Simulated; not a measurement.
# MgCdSe: what a guessed cell relaxes into, part 3 of 3

Aim: relax a trial structure of MgCdSe and see where it ends.

DFT PBE, scalar-relativistic, plane waves, PAW.

### 4 Full relaxation

The end of the coarse run is made exact in the group found at a tolerance of 0.06 Å and reduced to its primitive cell.

The input, input.yaml:

```yaml
crystal:
  lattice:
    - [5.0525177746, 0.0, 0.0]
    - [-2.5262588873, 4.3756087459, 0.0]
    - [0.0, 0.0, 6.2000481992]
  atoms:
    - { symbol: Mg, position: [0.0, 0.0, 0.0] }
    - { symbol: Mg, position: [0.0, 0.0, 0.5] }
    - { symbol: Cd, position: [0.6666666667, 0.3333333333, 0.75] }
    - { symbol: Cd, position: [0.3333333333, 0.6666666667, 0.25] }
    - { symbol: Se, position: [0.6666666667, 0.3333333333, 0.25] }
    - { symbol: Se, position: [0.3333333333, 0.6666666667, 0.75] }
basis:
  ecutwfc: 420
kpoints:
  mp_grid: { grid: [12, 12, 6] }
hamiltonian:
  xc: pbe
scf:
  occupations: { method: gaussian, width: 0.1 }
output:
  forces: true
  stress: true
  eigenvalues: true
  write_density: true
  write_potential: true
  elf: true
  volumetric_format: npy
relax:
  adjacent_minimum: "off"
  f_tol: 0.01
  max_steps: 80
  cell: { stress_tol: 0.05 }
```

Launch:

```console
dft run input.yaml --threads 1 --pin off --max-ram 2560MiB --backend cpu --events-out ev --progress --plain --runs-dir out
```

Output:

```text
Warning: RAYON_NUM_THREADS=1 ignored (pool sized by the plan → 1); use --threads N
Engine: dft, aarch64-unknown-linux-gnu
Pseudopotentials: kind: paw
Pseudopotential: Mg, paw, valence charge 10, recommended cutoff 420 eV (normal), Mg.paw
Pseudopotential: Cd, paw, valence charge 20, recommended cutoff 420 eV (normal), Cd.paw
Pseudopotential: Se, paw, valence charge 16, recommended cutoff 420 eV (normal), Se.paw
Functional definition: PBE
  parameter kappa = 0.804
  parameter beta = 0.06672455060314922
  exchange = pbe_x(kappa = kappa, mu = beta*pi^2/3)
  correlation = pbe_c(beta = beta)
Crystal: 6 atoms, lattice volume = 137.070 Å³
Basis set: ecut = 420 eV, 2703 PW (Γ), exchange–correlation on 72×72×90 points (8 copies of the dense FFT grid, shifted against one another)
Bands: 56, of which v1, the nominal top of the filled ones, is band 46 counted from 1 (45 counted from 0)
Symmetry: 24 space group operations
Space group: P63/mmc (ITA 194), of the structure as read, at distance tolerance 5.2e-5 Å
k-points: 76 of 864
Non-local potential: Mg, projectors of the file, l = 0: 3, l = 1: 2, l = 2: 1
Non-local potential: Cd, projectors of the file, l = 0: 3, l = 1: 2, l = 2: 2, l = 3: 1
Non-local potential: Se, projectors of the file, l = 0: 2, l = 1: 2, l = 2: 3, l = 3: 1
PAW form: soft (Blöchl's): semilocal exchange-correlation on the pseudo side does not see the compensation charge
PAW one-centre angular grid: Mg, 110 points (default); XC on 64 Gauss nodes
PAW one-centre angular grid: Cd, 590 points (default); XC on 64 Gauss nodes
PAW one-centre angular grid: Se, 590 points (default); XC on 64 Gauss nodes
Initial density: superposition of atomic densities (neutral atoms: chi_scale 0, normalization atom), corrected by the library's trained network
Initial wavefunctions: pseudopotential atomic-orbital guess
Functional: x = pbe(κ = 0.804, μ = 0.2195149727645171), c = pbe(β = 0.06672455060314922)
SCF iter   1: F=—  HF=-31295.816853 eV  |F-HF|=—  |Δ(HF+E_count)|=         —  Δρ=1.82e-3  dr2=6.55e-3  ethr=1.77e-3  ⟨swp⟩=7.5  Hψ=15626  notcnv=0  defer=15
preconditioner: auto → Kerker (q_TF=auto, 2.553 Å⁻¹)  [metal: Δε(μ)=0.056 eV  Ē_g=10.582 eV  σ=0.100 eV  W_gap=0.29  n_scr=40 (ndim 8)  ℏωp=20.1 eV  f_vac=0.000  D(μ)=2.15/eV (n_scr^D=8)]
SCF iter   2: F=—  HF=-31295.817315 eV  |F-HF|=—  |Δ(HF+E_count)|=   4.62e-4  Δρ=1.24e-3  dr2=3.22e-3  ethr=7.12e-6  ⟨swp⟩=1.9  Hψ=5348  notcnv=0  defer=20
SCF iter   3: F=—  HF=-31295.817148 eV  |F-HF|=—  |Δ(HF+E_count)|=   1.67e-4  Δρ=2.61e-4  dr2=1.41e-4  ethr=3.50e-6  ⟨swp⟩=2.0  Hψ=4576  notcnv=0  defer=20
SCF iter   4: F=—  HF=-31295.817117 eV  |F-HF|=—  |Δ(HF+E_count)|=   3.10e-5  Δρ=1.38e-4  dr2=4.20e-5  ethr=1.53e-7  ⟨swp⟩=2.0  Hψ=6720  notcnv=0  defer=20
SCF iter   5: F=—  HF=-31295.817115 eV  |F-HF|=—  |Δ(HF+E_count)|=   1.45e-6  Δρ=4.65e-5  dr2=3.28e-6  ethr=4.57e-8  ⟨swp⟩=2.0  Hψ=5543  notcnv=0  defer=20
SCF iter   6: F=—  HF=-31295.817115 eV  |F-HF|=—  |Δ(HF+E_count)|=   8.51e-7  Δρ=1.55e-5  dr2=3.63e-7  ethr=3.56e-9  ⟨swp⟩=2.0  Hψ=6722  notcnv=0  defer=20
SCF iter   7: F=-31295.817115 eV  HF=-31295.817115 eV  |F-HF|=9.11e-9  |Δ(HF+E_count)|=   2.20e-8  Δρ=4.85e-6  dr2=3.66e-8  ethr=1.09e-10  ⟨swp⟩=12.4  Hψ=28943  notcnv=0
SCF 1 converged in 7 iterations: F = -31295.817115 eV  dr2 = 3.66e-8
relax step   1: F+E_penalty+E_count = -31295.81711453 eV  Δ(F+E_penalty+E_count) = +0.000e0 eV  max|allowed force component| = 2.159e-16 eV/Å  Δτ_max = 0.0000 Å  P = +0.094 GPa  Ω = 137.070 Å³  (7 SCF iters, dr2 threshold 1.00e-7 eV, accepted)
Crystal: 6 atoms, lattice volume = 137.311 Å³
Basis set: ecut = 420 eV, 2715 PW (Γ), exchange–correlation on 72×72×90 points (8 copies of the dense FFT grid, shifted against one another)
Initial density: handed on by an earlier stage of this run
Initial wavefunctions: those handed on with the density
iter 1 solved again at ethr=2.16e-7 eV; its pass at ethr=3.10e-3 eV (dr2=1.98e-4 eV) is discarded
SCF iter   1: F=—  HF=-31295.818798 eV  |F-HF|=—  |Δ(HF+E_count)|=         —  Δρ=2.70e-4  dr2=9.29e-5  ethr=2.16e-7  ⟨swp⟩=3.0  Hψ=19746  notcnv=0
preconditioner: auto → Kerker (q_TF=auto, 2.552 Å⁻¹)  [metal: Δε(μ)=0.014 eV  Ē_g=10.580 eV  σ=0.100 eV  W_gap=0.08  n_scr=40 (ndim 8)  ℏωp=20.0 eV  f_vac=0.000  D(μ)=2.16/eV (n_scr^D=8)]
SCF iter   2: F=—  HF=-31295.818783 eV  |F-HF|=—  |Δ(HF+E_count)|=   1.49e-5  Δρ=1.61e-4  dr2=4.03e-5  ethr=1.01e-7  ⟨swp⟩=1.0  Hψ=4256  notcnv=0
SCF iter   3: F=—  HF=-31295.818774 eV  |F-HF|=—  |Δ(HF+E_count)|=   8.69e-6  Δρ=2.70e-5  dr2=1.55e-6  ethr=4.38e-8  ⟨swp⟩=2.0  Hψ=5777  notcnv=0
SCF iter   4: F=—  HF=-31295.818774 eV  |F-HF|=—  |Δ(HF+E_count)|=   3.03e-7  Δρ=1.14e-5  dr2=2.86e-7  ethr=2.28e-10  ⟨swp⟩=10.5  Hψ=35510  notcnv=0
SCF iter   5: F=-31295.818774 eV  HF=-31295.818774 eV  |F-HF|=7.30e-9  |Δ(HF+E_count)|=   1.36e-7  Δρ=4.00e-6  dr2=2.41e-8  ethr=2.28e-10  ⟨swp⟩=8.0  Hψ=25781  notcnv=0
SCF 2 converged in 5 iterations: F = -31295.818774 eV  dr2 = 2.41e-8
relax step   2: F+E_penalty+E_count = -31295.81877385 eV  Δ(F+E_penalty+E_count) = -1.659e-3 eV  max|allowed force component| = 4.443e-16 eV/Å  Δτ_max = 0.0000 Å  P = -0.021 GPa  Ω = 137.311 Å³  energy of the carried Pulay correction = -4.563e-5 eV  (5 SCF iters, dr2 threshold 2.10e-7 eV, accepted)
Crystal: 6 atoms, lattice volume = 137.046 Å³
iter 1 solved again at ethr=4.02e-7 eV; its pass at ethr=3.10e-3 eV (dr2=3.70e-4 eV) is discarded
SCF iter   1: F=—  HF=-31295.819325 eV  |F-HF|=—  |Δ(HF+E_count)|=         —  Δρ=3.15e-4  dr2=2.48e-4  ethr=4.02e-7  ⟨swp⟩=2.6  Hψ=17978  notcnv=0
preconditioner: auto → Kerker (q_TF=auto, 2.553 Å⁻¹)  [metal: Δε(μ)=0.030 eV  Ē_g=10.587 eV  σ=0.100 eV  W_gap=0.17  n_scr=40 (ndim 8)  ℏωp=20.1 eV  f_vac=0.000  D(μ)=2.15/eV (n_scr^D=8)]
SCF iter   2: F=—  HF=-31295.819288 eV  |F-HF|=—  |Δ(HF+E_count)|=   3.78e-5  Δρ=1.92e-4  dr2=1.11e-4  ethr=2.69e-7  ⟨swp⟩=1.0  Hψ=4257  notcnv=0
SCF iter   3: F=—  HF=-31295.819251 eV  |F-HF|=—  |Δ(HF+E_count)|=   3.72e-5  Δρ=4.43e-5  dr2=8.18e-6  ethr=1.21e-7  ⟨swp⟩=2.0  Hψ=6640  notcnv=0
SCF iter   4: F=—  HF=-31295.819252 eV  |F-HF|=—  |Δ(HF+E_count)|=   1.96e-6  Δρ=2.90e-5  dr2=1.67e-6  ethr=8.89e-9  ⟨swp⟩=2.0  Hψ=6995  notcnv=0
SCF iter   5: F=-31295.819252 eV  HF=-31295.819252 eV  |F-HF|=1.08e-8  |Δ(HF+E_count)|=   5.12e-7  Δρ=8.02e-6  dr2=8.20e-8  ethr=1.05e-10  ⟨swp⟩=7.3  Hψ=27687  notcnv=0
SCF 3 converged in 5 iterations: F = -31295.819252 eV  dr2 = 8.20e-8
relax step   3: F+E_penalty+E_count = -31295.81925194 eV  Δ(F+E_penalty+E_count) = -4.781e-4 eV  max|allowed force component| = 1.789e-16 eV/Å  Δτ_max = 0.0000 Å  P = +0.046 GPa  Ω = 137.046 Å³  energy of the carried Pulay correction = -1.082e-5 eV  (5 SCF iters, dr2 threshold 9.62e-8 eV, accepted)
Crystal: 6 atoms, lattice volume = 137.211 Å³
iter 1 solved again at ethr=2.54e-8 eV; its pass at ethr=3.10e-3 eV (dr2=2.34e-5 eV) is discarded
SCF iter   1: F=—  HF=-31295.819252 eV  |F-HF|=—  |Δ(HF+E_count)|=         —  Δρ=7.52e-5  dr2=2.15e-5  ethr=2.54e-8  ⟨swp⟩=2.0  Hψ=17453  notcnv=0
preconditioner: auto → Kerker (q_TF=auto, 2.552 Å⁻¹)  [metal: Δε(μ)=0.030 eV  Ē_g=10.585 eV  σ=0.100 eV  W_gap=0.17  n_scr=40 (ndim 8)  ℏωp=20.0 eV  f_vac=0.000  D(μ)=2.15/eV (n_scr^D=8)]
SCF iter   2: F=—  HF=-31295.819273 eV  |F-HF|=—  |Δ(HF+E_count)|=   2.12e-5  Δρ=4.24e-5  dr2=8.10e-6  ethr=2.34e-8  ⟨swp⟩=1.1  Hψ=4269  notcnv=0
SCF iter   3: F=—  HF=-31295.819251 eV  |F-HF|=—  |Δ(HF+E_count)|=   2.23e-5  Δρ=1.38e-5  dr2=8.20e-7  ethr=8.80e-9  ⟨swp⟩=2.0  Hψ=6969  notcnv=0
SCF iter   4: F=—  HF=-31295.819250 eV  |F-HF|=—  |Δ(HF+E_count)|=   3.37e-7  Δρ=7.57e-6  dr2=1.44e-7  ethr=8.91e-10  ⟨swp⟩=2.0  Hψ=6995  notcnv=0
SCF iter   5: F=-31295.819250 eV  HF=-31295.819250 eV  |F-HF|=3.25e-9  |Δ(HF+E_count)|=   4.66e-8  Δρ=2.18e-6  dr2=8.13e-9  ethr=1.04e-11  ⟨swp⟩=6.0  Hψ=24248  notcnv=0
SCF 4 converged in 5 iterations: F = -31295.819250 eV  dr2 = 8.13e-9
relax step   4: F+E_penalty+E_count = -31295.81925024 eV  Δ(F+E_penalty+E_count) = +1.697e-6 eV  max|allowed force component| = 6.045e-16 eV/Å  Δτ_max = 0.0000 Å  P = -0.009 GPa  Ω = 137.211 Å³  energy of the carried Pulay correction = -3.640e-5 eV  (5 SCF iters, dr2 threshold 9.55e-9 eV, accepted)
Initial wavefunctions: pseudopotential atomic-orbital guess (no wavefunctions were taken with the density)
iter 1 solved again at ethr=3.99e-8 eV; its pass at ethr=3.10e-3 eV (dr2=3.67e-5 eV) is discarded
SCF iter   1: F=—  HF=-31295.819041 eV  |F-HF|=—  |Δ(HF+E_count)|=         —  Δρ=1.52e-4  dr2=6.92e-7  ethr=3.99e-8  ⟨swp⟩=3.5  Hψ=25749  notcnv=0
SCF iter   2: F=—  HF=-31295.819223 eV  |F-HF|=—  |Δ(HF+E_count)|=   1.82e-4  Δρ=7.72e-5  dr2=1.81e-7  ethr=7.52e-10  ⟨swp⟩=1.9  Hψ=4856  notcnv=0
SCF iter   3: F=—  HF=-31295.819283 eV  |F-HF|=—  |Δ(HF+E_count)|=   6.04e-5  Δρ=7.27e-7  dr2=8.59e-10  ethr=1.96e-10  ⟨swp⟩=2.0  Hψ=4851  notcnv=0
SCF iter   4: F=—  HF=-31295.819283 eV  |F-HF|=—  |Δ(HF+E_count)|=  5.46e-11  Δρ=4.31e-7  dr2=4.51e-10  ethr=1.00e-12  ⟨swp⟩=7.4  Hψ=23196  notcnv=0
SCF iter   5: F=—  HF=-31295.819283 eV  |F-HF|=—  |Δ(HF+E_count)|=  2.18e-10  Δρ=2.06e-7  dr2=9.27e-11  ethr=1.00e-12  ⟨swp⟩=2.3  Hψ=6187  notcnv=0
SCF iter   6: F=-31295.819283 eV  HF=-31295.819283 eV  |F-HF|=1.46e-11  |Δ(HF+E_count)|=  1.82e-11  Δρ=7.11e-8  dr2=3.95e-12  ethr=1.00e-12  ⟨swp⟩=5.2  Hψ=17682  notcnv=0
SCF 5 converged in 6 iterations: F = -31295.819283 eV  dr2 = 3.95e-12
relax step   5: F+E_penalty+E_count = -31295.81928297 eV  Δ(F+E_penalty+E_count) = -3.272e-5 eV  max|allowed force component| = 5.923e-16 eV/Å  Δτ_max = 0.0000 Å  P = -0.009 GPa  Ω = 137.211 Å³  stress off target by 1.00e-2 GPa  SCF on the basis re-selected at this cell (its energy is not comparable with the rows above)  (6 SCF iters)
basis re-selected at this cell: Δ(F+E_penalty+E_count) = -3.272e-5 eV, ΔP = -0.000 GPa vs the last step (what re-selecting the basis moved, of the pressure what is left beyond the Pulay correction that the steps carried, after the strain that the cell walked since its last selection, with what the two solves' SCF thresholds leave and, on support functions, any second-order correction that the steps lacked; it is no measure of the basis error at this ecutwfc). This SCF's stress stands 1.00e-2 GPa from its target on what of the cell is left free (relax.cell.stress_tol is 5.00e-2 GPa) and its largest allowed force component is 5.92e-16 eV/Å (relax.f_tol is 1.00e-2 eV/Å): within both
SCF converged after 6 iterations
Free energy (F): -31295.819283 eV
Harris-Foulkes:  -31295.819283 eV  (|F-HF|=1.46e-11)
Internal energy: -31295.808524 eV  (E = F + TS)
E sigma→0 (E₀):  -31295.813903 eV
Entropy (-TS):   -0.010759 eV (-1.793 meV/atom)
Fermi energy:    10.068579 eV
--- Per-component energies (eV) ---
  E_band       = -2344.720816
  E_kinetic    = 1394.623776
  E_local      = -14438.777229  (includes V_loc(G=0)·N_el)
  E_nonlocal   = -932.612604
  E_hartree    = 6523.620004
  E_xc         = -618.622171
  E_vxc        = -712.794490  (∫ρ·V_xc dr)
  E_paw        = -12575.299387  (= ΣΔE_a)
  E_vpaw       = -702.399167  (= ΣTr[D̂ρ^β])
  E_aug_tail   = -0.001176  (compensation charges beyond the density's cutoff)
  E_ewald      = -10648.739737
  E_smearing   = -0.010759  (= −TS)
  E_closure    = 0.000000  (closes the sum)
  Σ components = -31295.819283   (vs F -31295.819283, Δ=0.00e0)
--- Forces (eV/Å), atoms counted from 1 ---
  atom   1  Mg     0.00000000     0.00000000     0.00000000
  atom   2  Mg     0.00000000     0.00000000     0.00000000
  atom   3  Cd     0.00000000    -0.00000000     0.00000000
  atom   4  Cd    -0.00000000     0.00000000    -0.00000000
  atom   5  Se     0.00000000    -0.00000000     0.00000000
  atom   6  Se    -0.00000000     0.00000000    -0.00000000
  max |Σ_I F_I| component: 1.16e-18 eV/Å
--- Stress (GPa, compression-positive) ---
       -0.010001       0.000000       0.000000
        0.000000      -0.010001      -0.000000
        0.000000      -0.000000      -0.006684
  P = ⅓ Tr σ = -0.0089 GPa (-0.089 kbar)
--- Band table (eV; the first three rows and the last of 76) ---
  k-point 0: bands = ["-92.9884", "-92.9884", "-66.8650", "-66.8634", "-54.0467", "-54.0467", "-54.0466", "-54.0466", "-54.0464", "-54.0461", "-38.3463", "-38.3463", "-38.3463", "-38.3463", "-38.3021", "-38.3021", "-38.3020", "-38.3020", "-38.2870", "-38.2870", "-33.6342", "-33.6342", "-33.6320", "-33.6320", "-33.6072", "-33.5829", "-3.8912", "-3.3315", "0.9418", "0.9418", "0.9586", "0.9586", "1.0541", "1.0541", "1.0937", "1.1601", "1.1601", "1.4327", "4.6502", "6.0240", "6.4996", "6.4996", "7.2008", "7.3570", "7.3570", "7.7029", "10.8385", "10.8385", "11.6069", "12.6517", "12.6517", "12.9883", "13.0855", "14.3227", "14.3227", "15.1875"]
  k-point 1: bands = ["-92.9884", "-92.9884", "-66.8649", "-66.8635", "-54.0467", "-54.0467", "-54.0466", "-54.0466", "-54.0463", "-54.0461", "-38.3463", "-38.3463", "-38.3463", "-38.3463", "-38.3021", "-38.3021", "-38.3020", "-38.3020", "-38.2870", "-38.2870", "-33.6341", "-33.6341", "-33.6322", "-33.6322", "-33.6056", "-33.5845", "-3.8474", "-3.3593", "0.9309", "0.9309", "0.9495", "0.9495", "1.0719", "1.0719", "1.0759", "1.1595", "1.1595", "1.3407", "4.6853", "5.7379", "6.5707", "6.5707", "7.3258", "7.3258", "7.5366", "8.0796", "10.7824", "10.7824", "11.8409", "12.0939", "12.1522", "12.1522", "14.0447", "14.9275", "15.0379", "15.0379"]
  k-point 2: bands = ["-92.9884", "-92.9884", "-66.8646", "-66.8638", "-54.0467", "-54.0467", "-54.0466", "-54.0466", "-54.0463", "-54.0462", "-38.3463", "-38.3463", "-38.3463", "-38.3463", "-38.3021", "-38.3021", "-38.3020", "-38.3020", "-38.2870", "-38.2870", "-33.6337", "-33.6337", "-33.6326", "-33.6326", "-33.6011", "-33.5890", "-3.7304", "-3.4446", "0.9166", "0.9166", "0.9302", "0.9302", "1.0448", "1.1058", "1.1058", "1.1534", "1.1534", "1.1677", "4.7863", "5.2967", "6.7613", "6.7613", "7.2123", "7.2123", "8.3573", "8.7026", "10.7547", "10.7547", "11.4219", "11.4507", "11.4507", "12.3384", "13.2549", "14.5703", "16.3518", "16.3518"]
  k-point 75: bands = ["-92.9884", "-92.9884", "-66.8642", "-66.8642", "-54.0467", "-54.0467", "-54.0466", "-54.0466", "-54.0462", "-54.0462", "-38.3463", "-38.3463", "-38.3463", "-38.3463", "-38.3020", "-38.3020", "-38.3020", "-38.3020", "-38.2870", "-38.2870", "-33.6332", "-33.6332", "-33.6332", "-33.6332", "-33.5951", "-33.5951", "-3.4111", "-3.4111", "0.9644", "0.9644", "1.0402", "1.0402", "1.0699", "1.0699", "1.0706", "1.0706", "1.2078", "1.2078", "4.0160", "4.0160", "4.8906", "4.8906", "7.9179", "7.9179", "10.6462", "10.6462", "10.7039", "10.7039", "11.7797", "11.7797", "13.1935", "13.1935", "14.0923", "14.0923", "15.9579", "15.9579"]
--- Relaxed structure (4 steps of the walk, 4 accepted, 1 SCFs on fresh bases) ---
  F+E_penalty+E_count = -31295.81928297 eV   max|allowed force component| = 5.923e-16 eV/Å   (the final SCF, on the basis selected at the relaxed cell)
  cell:  # Å, volume = 137.2110 Å³
    - [5.076233705248063, -1.4091632226177614e-32, 1.5098177385190304e-33]
    - [-2.5381168526240314, 4.396147344291632, -2.9200954707044453e-19]
    - [2.470304422047103e-33, -4.1376488886596887e-19, 6.148584717462382]
  atoms:
    - { symbol: Mg, position: [2.8947337373316173e-34, -1.956228067640876e-35, 2.871723013823078e-36] }
    - { symbol: Mg, position: [2.8588022611998032e-34, -1.8055593228630336e-35, 0.5] }
    - { symbol: Cd, position: [0.6666666666666666, 0.3333333333333333, 0.7499999999999999] }
    - { symbol: Cd, position: [0.3333333333333333, 0.6666666666666666, 0.25] }
    - { symbol: Se, position: [0.6666666666666666, 0.3333333333333333, 0.25] }
    - { symbol: Se, position: [0.3333333333333333, 0.6666666666666666, 0.7499999999999999] }
```

It took 3.1 min on 1 thread of Arm Neoverse V1, shared host; peak memory 0.67 GiB.

The steps of the relaxation:

```
step  energy from step 1 (eV/cell)  largest force component (eV/Å)  pressure (GPa)  volume (Å³)
   1                        0.0000                          0.0000            0.09       137.07
   2                       -0.0017                          0.0000           -0.02       137.31
   3                       -0.0021                          0.0000            0.05       137.05
   4                       -0.0021                          0.0000           -0.01       137.21
   5                       -0.0022                          0.0000           -0.01       137.21
```

Step 1 is the start. Step 5 repeats the geometry before it on a plane-wave basis chosen anew for that cell, so its energy need not be comparable with the rows above.

|  | before | after | change |
| --- | --- | --- | --- |
| a (Å) | 5.053 | 5.076 | +0.5 % |
| b (Å) | 5.053 | 5.076 | +0.5 % |
| c (Å) | 6.200 | 6.149 | -0.8 % |
| volume (Å³/atom) | 22.84 | 22.87 | +0.1 % |
| shortest distance (Å) | 2.917 | 2.931 | +0.5 % |
| space group (0.01 Å) | P6_3/mmc | P6_3/mmc | same |

Forces and stress were held to the start's 24 operations: a distortion of lower symmetry was not tested.

Density in a lattice plane of the grid's cell (edges 5.08 and 6.15 Å, at 0.333 of the third edge), which holds Cd and Se.

Ten even steps from '0' (0.06 e/Å³) to '9' (36.14 e/Å³):
```
00000000000000000000
00000000000000000000
00000000000001100000
00000000000124420000
00000000000146631000
00000000000124420000
00000000000001100000
00000000000000000000
00000000000000000000
00000000000000000000
00000000000000000000
00000000000000000000
00000000000000000000
00000000000024410000
00000000000149820000
00000000000024410000
00000000000000000000
00000000000000000000
00000000000000000000
00000000000000000000
```
Columns run along the first of these edges and rows up along the second, over one cell in 20 and 20 even steps from the bottom left corner. Atoms in the plane (fractional): Cd at (0.67, 0.75), Se at (0.67, 0.25).

ELF in the same plane.

Ten even steps from '0' (0.11) to '9' (0.88):
```
00011000000000000000
01111110000112211000
12222211101244432101
12333321112468753101
12333321112579964211
12333321112468753101
12222211101244432101
01111110000112211000
00011000000000000000
00000000000112211000
00011000013567664310
01111111246888887631
11111111368888888752
11111112478853468863
11111112478730158863
11111112478853468863
11111111368888888752
01111111246889887631
00011000013566664310
00000000000111111000
```
Columns run along the first of these edges and rows up along the second, over one cell in 20 and 20 even steps from the bottom left corner. Atoms in the plane (fractional): Cd at (0.67, 0.75), Se at (0.67, 0.25).

Both are smooth fields of the valence electrons: close to the nuclei they are not physical.

The highest ELF values outside the cores: 0.82 in the shell around Se, 0.9 Å from Se; 0.73 on the Mg–Mg line, 1.5 Å from Mg.

### 5 A run with other settings

The input, input.yaml:

```yaml
crystal:
  lattice:
    - [5.0762337052, 0.0, 0.0]
    - [-2.5381168526, 4.3961473443, 0.0]
    - [0.0, 0.0, 6.1485847175]
  atoms:
    - { symbol: Mg, position: [0.0, 0.0, 0.0], spin: 2.0 }
    - { symbol: Mg, position: [0.0, 0.0, 0.5] }
    - { symbol: Cd, position: [0.6666666667, 0.3333333333, 0.75] }
    - { symbol: Cd, position: [0.3333333333, 0.6666666667, 0.25] }
    - { symbol: Se, position: [0.6666666667, 0.3333333333, 0.25] }
    - { symbol: Se, position: [0.3333333333, 0.6666666667, 0.75] }
basis:
  ecutwfc: 420
kpoints:
  mp_grid: { grid: [12, 12, 6] }
hamiltonian:
  xc: pbe
scf:
  occupations: { method: gaussian, width: 0.1 }
  max_iter: 50
output:
  forces: true
  eigenvalues: true
  stress: true
```

Launch:

```console
dft run input.yaml --threads 1 --pin off --max-ram 2560MiB --backend cpu --events-out ev --progress --plain --runs-dir out
```

Output:

```text
Error: inconsistent input (magnetization.spin_polarized): false but per-atom `spin:`, `per_species`, `initial_magnetization`, `magnetic_field`, or `spin_locking` is set
```

Run time: 0.03 s. Hardware: 1 thread of Arm Neoverse V1, shared host; peak memory 0.03 GiB.

### 6 Why it ended so

Nothing was computed: the input was turned down at the start. The line that matters: «inconsistent input (magnetization.spin_polarized): false but per-atom `spin:`, `per_species`, `initial_magnetization`, `magnetic_field`, or `spin_locking` is set»

The atoms carry spins in the input while the run has one spin channel.

Remedy: switch spin polarisation on, or remove the moments.

### 7 Summary of results

The summary covers parts 1 to 3. Changes of volume or cell count from the first structure of part 1.

| quantity | value |
| --- | --- |
| symmetry at the end (tolerance 0.05 Å) | space group P6_3/mmc (No. 194) |
| conventional cell | a = 5.076 Å, b = 5.076 Å, c = 6.149 Å, α = 90.00°, β = 90.00°, γ = 120.00° |
| volume | 22.87 Å³/atom |
| energy over the elements | -0.19 eV/atom |
| gap on the mesh | none (metal) |

**Reading.** The space group P6_3/mmc (No. 194) is kept, and the volume per atom grows by 2.4 % from the first guess. It lies below the elements, which doesn't yet make it stable: competing phases were not computed in this session. No finished test with a distortion of lower symmetry is shown, so the end may be a saddle point. The final runs have no spin polarisation, so no magnetic state was tried and one may lie lower.
